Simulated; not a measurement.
# CaPb3: the cost of one run

Method: DFT PBE, scalar-relativistic, plane waves, PAW.

2 further runs of the same task are left out: 2 that didn't finish.

## 1. The structure to begin with

The structure is cubic, space group Pm-3m (No. 221). The conventional cell has a = 5.005 Å, b = 5.005 Å, c = 5.005 Å, α = 90.00°, β = 90.00°, γ = 90.00°. Around Sr (site symmetry m-3m) lie 12 Pb at 3.54 Å. Pb (site symmetry 4/mmm) has 4 Sr at 3.54 Å and 8 Pb at 3.54 Å as nearest neighbours.

Coordinates:

```cif
data_structure
_symmetry_space_group_name_H-M 'P 1'
_symmetry_Int_Tables_number 1
_cell_length_a 5.0048
_cell_length_b 5.0048
_cell_length_c 5.0048
_cell_angle_alpha 90.000
_cell_angle_beta 90.000
_cell_angle_gamma 90.000
_cell_volume 125.36
loop_
_atom_site_label
_atom_site_type_symbol
_atom_site_fract_x
_atom_site_fract_y
_atom_site_fract_z
_atom_site_occupancy
Sr1 Sr 0.00000 0.00000 0.00000 1
Pb1 Pb 0.00000 0.50000 0.50000 1
Pb2 Pb 0.50000 0.00000 0.50000 1
Pb3 Pb 0.50000 0.50000 0.00000 1
```

The structure comes from the Materials Project (structure only).

## 2. Substitution of an element, cell strained: Sr → Ca, first probe

The change: Ca takes all sites of Sr, and lengths are scaled by 0.982 as a first guess of the size; strain xx, yy, zz, yz, xz, xy = -3.0, -3.0, -3.0, +0.0, +0.0, +0.0 %.

Contents of input.yaml:

```yaml
crystal:
  lattice:
    - [4.7674931172, 0.0, 0.0]
    - [0.0, 4.7674931172, 0.0]
    - [0.0, 0.0, 4.7674931172]
  atoms:
    - { symbol: Ca, position: [0.0, 0.0, 0.0] }
    - { symbol: Pb, position: [0.0, 0.5, 0.5] }
    - { symbol: Pb, position: [0.5, 0.0, 0.5] }
    - { symbol: Pb, position: [0.5, 0.5, 0.0] }
basis:
  ecutwfc: 420
kpoints:
  mp_grid: { grid: [4, 4, 4] }
hamiltonian:
  xc: pbe
scf:
  occupations: { method: gaussian, width: 0.1 }
output:
  forces: true
  stress: true
  eigenvalues: true
```

Command:

```sh
$ dft run input.yaml --threads 1 --pin off --max-ram 1331MiB --backend cpu --events-out ev --progress --plain --runs-dir out
```

What time and memory should one allow on 1 thread of Arm Neoverse N1, shared host?

About 4.2 s, with a peak of 0.34 GiB.
